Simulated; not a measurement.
# MoS: energy against volume, part 2 of 2

This session on MoS sets out to follow the energy without spin against volume.

DFT r2SCAN+U, scalar-relativistic, plane waves, PAW. Earlier steps stand in the parts before.

## Step 6: V/V0 = 1, start: no spin polarisation

File input.yaml:

```yaml
crystal:
  lattice:
    - [0.0, 2.7339415185, 2.7339415185]
    - [2.7339415185, 0.0, 2.7339415185]
    - [2.7339415185, 2.7339415185, 0.0]
  atoms:
    - { symbol: Mo, position: [0.0, 0.0, 0.0] }
    - { symbol: S, position: [0.5, 0.5, 0.5] }
basis:
  ecutwfc: 500
kpoints:
  mp_grid: { grid: [14, 14, 14] }
hamiltonian:
  xc: r2scan
  hubbard: { sites: [{ species: Mo, l: d, u_eff: 4.38 }] }
scf:
  occupations: { method: gaussian, width: 0.1 }
output:
  forces: true
  stress: true
  eigenvalues: true
```

On the command line:

```
dft run input.yaml --threads 1 --pin off --max-ram 2560MiB --backend cpu --events-out ev --progress --plain --runs-dir out
```

Standard output, cut to the lines that bear on the results:

```text
Warning: RAYON_NUM_THREADS=1 ignored (pool sized by the plan → 1); use --threads N
Mo: projections on atomic orbitals take those of the free atom [Ar 3d10] 4s2 4p6 4d5 5s1, of charge +0.00 (hamiltonian.pseudopotentials.projection_atoms); the dataset's partial waves leave at most 6.0e-6 of an orbital's norm unspanned inside its sphere
S: projections on atomic orbitals take those of the free atom [Ne] 3s2 3p4, of charge +0.00 (hamiltonian.pseudopotentials.projection_atoms); the dataset's partial waves leave at most 1.6e-7 of an orbital's norm unspanned inside its sphere
[...]
Pseudopotentials: kind: paw
Pseudopotential: Mo, paw, valence charge 14, recommended cutoff 500 eV (meta_gga), Mo.paw
Pseudopotential: S, paw, valence charge 6, recommended cutoff 500 eV (meta_gga), S.paw
Functional definition: r2SCAN
[...]
Crystal: 2 atoms, lattice volume = 40.869 Å³
[...]
SCF iter   9: F=-5867.383256 eV  HF=-5867.383256 eV  |F-HF|=7.55e-10  |Δ(HF+E_count)|=   8.19e-8  Δρ=3.90e-6  dr2=5.87e-9  dr2_τ=5.77e-10  ethr=5.00e-10  ⟨swp⟩=4.9  Hψ=5804  notcnv=0
[...]
SCF converged after 9 iterations
Free energy (F): -5867.383256 eV
[...]
E sigma→0 (E₀):  -5867.368908 eV
Entropy (-TS):   -0.028697 eV (-14.348 meV/atom)
Fermi energy:    10.639125 eV
[...]
--- Forces (eV/Å), atoms counted from 1 ---
  atom   1  Mo    -0.00000000     0.00000000    -0.00000000
  atom   2  S      0.00000000     0.00000000     0.00000000
[...]
--- Stress (GPa, compression-positive) ---
      -18.522908      -0.000000      -0.000000
       -0.000000     -18.522908      -0.000000
       -0.000000       0.000000     -18.522908
  P = ⅓ Tr σ = -18.5229 GPa (-185.229 kbar)
--- Band table (eV; the first three rows and the last of 104) ---
  k-point 0: bands = ["-52.0694", "-25.3831", "-25.3831", "-25.3831", "-3.6625", "8.7120", "8.7120", "8.7120", "8.9389", "8.9389", "8.9389", "11.7902", "11.7902", "13.3810"]
[...]
Occupation matrices written to <dir>
```

Run time: 25 s. Hardware: 1 thread of Intel Xeon at 2.50GHz (Skylake/Cascade Lake), shared host; peak memory 0.55 GiB.

Result: -2933.6845 eV/atom at zero smearing, pressure -18.52 GPa and no gap on the mesh. The log warns that the count of filled bands differs between k-points.

## Step 7: V/V0 = 1.04, start: no spin polarisation

input.yaml: that of step 6 with these lines changed.

```diff
@@ -2,5 +2,5 @@
   lattice:
-    - [0.0, 2.7339415185, 2.7339415185]
-    - [2.7339415185, 0.0, 2.7339415185]
-    - [2.7339415185, 2.7339415185, 0.0]
+    - [0.0, 2.769918559, 2.769918559]
+    - [2.769918559, 0.0, 2.769918559]
+    - [2.769918559, 2.769918559, 0.0]
   atoms:
```

On the command line:

```
dft run input.yaml --threads 1 --pin off --max-ram 2560MiB --backend cpu --events-out ev --progress --plain --runs-dir out
```

Standard output, cut to the lines that bear on the results:

```text
Warning: RAYON_NUM_THREADS=1 ignored (pool sized by the plan → 1); use --threads N
Mo: projections on atomic orbitals take those of the free atom [Ar 3d10] 4s2 4p6 4d5 5s1, of charge +0.00 (hamiltonian.pseudopotentials.projection_atoms); the dataset's partial waves leave at most 6.0e-6 of an orbital's norm unspanned inside its sphere
S: projections on atomic orbitals take those of the free atom [Ne] 3s2 3p4, of charge +0.00 (hamiltonian.pseudopotentials.projection_atoms); the dataset's partial waves leave at most 1.6e-7 of an orbital's norm unspanned inside its sphere
[...]
[... 4 set-up lines as earlier in the session ...]
[...]
Crystal: 2 atoms, lattice volume = 42.504 Å³
[...]
SCF iter   9: F=-5867.187909 eV  HF=-5867.187909 eV  |F-HF|=6.32e-9  |Δ(HF+E_count)|=   4.56e-7  Δρ=1.29e-5  dr2=7.65e-8  dr2_τ=1.50e-9  ethr=5.00e-10  ⟨swp⟩=3.9  Hψ=5951  notcnv=0
[...]
SCF converged after 9 iterations
Free energy (F): -5867.187909 eV
[...]
E sigma→0 (E₀):  -5867.171869 eV
Entropy (-TS):   -0.032080 eV (-16.040 meV/atom)
Fermi energy:    9.981231 eV
[...]
--- Forces (eV/Å), atoms counted from 1 ---
  atom   1  Mo    -0.00000000    -0.00000000     0.00000000
  atom   2  S      0.00000000    -0.00000000    -0.00000000
[...]
--- Stress (GPa, compression-positive) ---
      -19.697486       0.000000      -0.000000
       -0.000000     -19.697486      -0.000000
       -0.000000       0.000000     -19.697486
  P = ⅓ Tr σ = -19.6975 GPa (-196.975 kbar)
--- Band table (eV; the first three rows and the last of 104) ---
  k-point 0: bands = ["-52.7009", "-26.0113", "-26.0113", "-26.0113", "-4.0409", "8.1707", "8.1707", "8.1707", "8.4043", "8.4043", "8.4043", "11.3078", "11.3078", "12.5411"]
[...]
Occupation matrices written to <dir>
```

It took 24 s on 1 thread of Intel Xeon at 2.50GHz (Skylake/Cascade Lake), shared host; peak memory 0.55 GiB.

Result: -2933.5859 eV/atom at zero smearing, pressure -19.70 GPa and no gap on the mesh. The log warns that the count of filled bands differs between k-points.

## Step 8: V/V0 = 1.1, start: no spin polarisation

input.yaml: that of step 7 with these lines changed.

```diff
@@ -2,5 +2,5 @@
   lattice:
-    - [0.0, 2.769918559, 2.769918559]
-    - [2.769918559, 0.0, 2.769918559]
-    - [2.769918559, 2.769918559, 0.0]
+    - [0.0, 2.8221934664, 2.8221934664]
+    - [2.8221934664, 0.0, 2.8221934664]
+    - [2.8221934664, 2.8221934664, 0.0]
   atoms:
```

On the command line:

```
dft run input.yaml --threads 1 --pin off --max-ram 2560MiB --backend cpu --events-out ev --progress --plain --runs-dir out
```

Standard output, cut to the lines that bear on the results:

```text
Warning: RAYON_NUM_THREADS=1 ignored (pool sized by the plan → 1); use --threads N
Mo: projections on atomic orbitals take those of the free atom [Ar 3d10] 4s2 4p6 4d5 5s1, of charge +0.00 (hamiltonian.pseudopotentials.projection_atoms); the dataset's partial waves leave at most 6.0e-6 of an orbital's norm unspanned inside its sphere
S: projections on atomic orbitals take those of the free atom [Ne] 3s2 3p4, of charge +0.00 (hamiltonian.pseudopotentials.projection_atoms); the dataset's partial waves leave at most 1.6e-7 of an orbital's norm unspanned inside its sphere
[...]
[... 4 set-up lines as earlier in the session ...]
[...]
Crystal: 2 atoms, lattice volume = 44.956 Å³
[...]
SCF iter   8: F=-5866.877354 eV  HF=-5866.877354 eV  |F-HF|=9.63e-9  |Δ(HF+E_count)|=   5.56e-6  Δρ=1.17e-5  dr2=7.83e-8  dr2_τ=7.77e-9  ethr=5.00e-10  ⟨swp⟩=4.3  Hψ=7145  notcnv=0
[...]
SCF converged after 8 iterations
Free energy (F): -5866.877354 eV
[...]
E sigma→0 (E₀):  -5866.858623 eV
Entropy (-TS):   -0.037462 eV (-18.731 meV/atom)
Fermi energy:    9.077361 eV
[...]
--- Forces (eV/Å), atoms counted from 1 ---
  atom   1  Mo    -0.00000000     0.00000000    -0.00000000
  atom   2  S      0.00000000    -0.00000000    -0.00000000
[...]
--- Stress (GPa, compression-positive) ---
      -20.765936       0.000000      -0.000000
        0.000000     -20.765936       0.000000
        0.000000       0.000000     -20.765936
  P = ⅓ Tr σ = -20.7659 GPa (-207.659 kbar)
--- Band table (eV; the first three rows and the last of 104) ---
  k-point 0: bands = ["-53.5662", "-26.8729", "-26.8729", "-26.8729", "-4.5606", "7.4337", "7.4337", "7.4337", "7.6628", "7.6628", "7.6628", "10.6409", "10.6409", "11.4037"]
[...]
Occupation matrices written to <dir>
```

It took 25 s on 1 thread of Intel Xeon at 2.50GHz (Skylake/Cascade Lake), shared host; peak memory 0.56 GiB.

Result: -2933.4293 eV/atom at zero smearing, pressure -20.77 GPa and no gap on the mesh. The log warns that the count of filled bands differs between k-points.

## Step 9: V/V0 = 1.18, start: no spin polarisation

input.yaml: that of step 8 with these lines changed.

```diff
@@ -2,5 +2,5 @@
   lattice:
-    - [0.0, 2.8221934664, 2.8221934664]
-    - [2.8221934664, 0.0, 2.8221934664]
-    - [2.8221934664, 2.8221934664, 0.0]
+    - [0.0, 2.8890156169, 2.8890156169]
+    - [2.8890156169, 0.0, 2.8890156169]
+    - [2.8890156169, 2.8890156169, 0.0]
   atoms:
```

On the command line:

```
dft run input.yaml --threads 1 --pin off --max-ram 2560MiB --backend cpu --events-out ev --progress --plain --runs-dir out
```

Standard output, cut to the lines that bear on the results:

```text
Warning: RAYON_NUM_THREADS=1 ignored (pool sized by the plan → 1); use --threads N
Mo: projections on atomic orbitals take those of the free atom [Ar 3d10] 4s2 4p6 4d5 5s1, of charge +0.00 (hamiltonian.pseudopotentials.projection_atoms); the dataset's partial waves leave at most 6.0e-6 of an orbital's norm unspanned inside its sphere
S: projections on atomic orbitals take those of the free atom [Ne] 3s2 3p4, of charge +0.00 (hamiltonian.pseudopotentials.projection_atoms); the dataset's partial waves leave at most 1.6e-7 of an orbital's norm unspanned inside its sphere
[...]
[... 4 set-up lines as earlier in the session ...]
[...]
Crystal: 2 atoms, lattice volume = 48.226 Å³
[...]
SCF iter   8: F=-5866.446833 eV  HF=-5866.446833 eV  |F-HF|=2.05e-8  |Δ(HF+E_count)|=   3.90e-6  Δρ=1.14e-5  dr2=9.71e-8  dr2_τ=3.78e-9  ethr=5.00e-10  ⟨swp⟩=8.9  Hψ=9827  notcnv=0
[...]
SCF converged after 8 iterations
Free energy (F): -5866.446833 eV
[...]
E sigma→0 (E₀):  -5866.424430 eV
Entropy (-TS):   -0.044806 eV (-22.403 meV/atom)
Fermi energy:    8.006040 eV
[...]
--- Forces (eV/Å), atoms counted from 1 ---
  atom   1  Mo    -0.00000000     0.00000000    -0.00000000
  atom   2  S      0.00000000     0.00000000    -0.00000000
[...]
--- Stress (GPa, compression-positive) ---
      -21.289114       0.000000       0.000000
        0.000000     -21.289114       0.000000
       -0.000000      -0.000000     -21.289114
  P = ⅓ Tr σ = -21.2891 GPa (-212.891 kbar)
--- Band table (eV; the first three rows and the last of 104) ---
  k-point 0: bands = ["-54.5875", "-27.8913", "-27.8913", "-27.8913", "-5.1794", "6.5689", "6.5689", "6.5689", "6.7721", "6.7721", "6.7721", "9.8437", "9.8437", "10.0811", "18.4666", "19.0842", "19.0842", "19.0842"]
[...]
Occupation matrices written to <dir>
```

Wall time 36 s (1 thread of Intel Xeon at 2.50GHz (Skylake/Cascade Lake), shared host); peak memory 0.58 GiB.

Read-out: -2933.2122 eV/atom at zero smearing, pressure -21.29 GPa and no gap on the mesh. The log warns that the count of filled bands differs between k-points.

## Step 10: Summary: the volume

The cell is scaled evenly at fixed fractional positions; V0 is the volume of the base cell. Start: no spin polarisation.

```csv
V/V0,energy above the lowest (meV/atom),pressure (GPa)
0.80,0.00,-2.0
0.86,46.8,-9.6
0.92,141,-14.6
0.96,223,-16.9
1.00,314,-18.5
1.04,412,-19.7
1.10,569,-20.8
1.18,786,-21.3
```

## Step 11: What came out

The summary covers parts 1 to 2.

| quantity | value |
| --- | --- |
| lowest point, start “no spin polarisation” | V/V0 = 0.80 |

**Reading.** For the start “no spin polarisation” the lowest point lies at V/V0 = 0.80, at the edge of the range, so the minimum is not bracketed. The base cell is magnetic, so this curve without spin is not the ground state's.
